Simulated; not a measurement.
# LiH: a single-point run

Wanted: a converged single-point run for LiH, and a check of what comes out. The structure is shown as the input types it. The cell is built on a prototype (zincblende) and needn't be the phase found in nature.

Computed with an electronic-structure code (density functional or hybrid calculation with the settings of its input, plane waves (as first typed), unless a step's input says otherwise).

### Step 1. Starting point

Symmetry: F-43m, No. 216, cubic system. The conventional cell has a = 4.290 Å, b = 4.290 Å, c = 4.290 Å, α = 90.00°, β = 90.00°, γ = 90.00°. Li (site symmetry -43m) has 4 H at 1.86 Å as nearest neighbours. H (site symmetry -43m) is surrounded by 4 Li at 1.86 Å.

As a file:

```cif
data_structure
_symmetry_space_group_name_H-M 'F-43m'
_symmetry_Int_Tables_number 216
_cell_length_a 4.2902
_cell_length_b 4.2902
_cell_length_c 4.2902
_cell_angle_alpha 90.000
_cell_angle_beta 90.000
_cell_angle_gamma 90.000
_cell_volume 78.97
loop_
_atom_site_label
_atom_site_type_symbol
_atom_site_symmetry_multiplicity
_atom_site_Wyckoff_symbol
_atom_site_fract_x
_atom_site_fract_y
_atom_site_fract_z
_atom_site_occupancy
Li1 Li 4 a 0.00000 0.00000 0.00000 1
H1 H 4 d 0.25000 0.25000 0.75000 1
```

### Step 2. The calculation

input.yaml

```yaml
crystal:
  lattice:
    - [0.0, 2.1451220099, 2.1451220099]
    - [2.1451220099, 0.0, 2.1451220099]
    - [2.1451220099, 2.1451220099, 0.0]
  atoms:
    - { symbol: Li, position: [0.0, 0.0, 0.0] }
    - { symbol: H, position: [0.25, 0.25, 0.25] }
kpoints:
  mp_grid: { grid: [8, 8, 8] }
hamiltonian:
  xc: pbesol
scf:
  occupations: { method: fixed }
  n_extra_bands: 4
  convergence: { dr2_threshold: 0.0 }
  max_iter: 58
output:
  forces: true
  stress: true
  eigenvalues: true
```

Started as:

```sh
> dft run input.yaml --threads 4 --pin off --max-ram 3686MiB --backend cpu --events-out ev --progress --plain --runs-dir out
```

What happens when this is run?

The run ended at the input check. Its message: «invalid value for `scf.convergence.dr2_threshold`: must be finite and > 0; got 0 eV»

The suspect setting: scf.convergence.dr2_threshold is 0.0. The program checks this value's range before starting, and it fails the check.

Remedy: delete scf.convergence.dr2_threshold (the default then holds).

Cost: the run behind this (2 atoms in its input) lasted 0.02 s of wall time on 4 threads of Arm Neoverse N1. The host was shared, and the program was a development build.
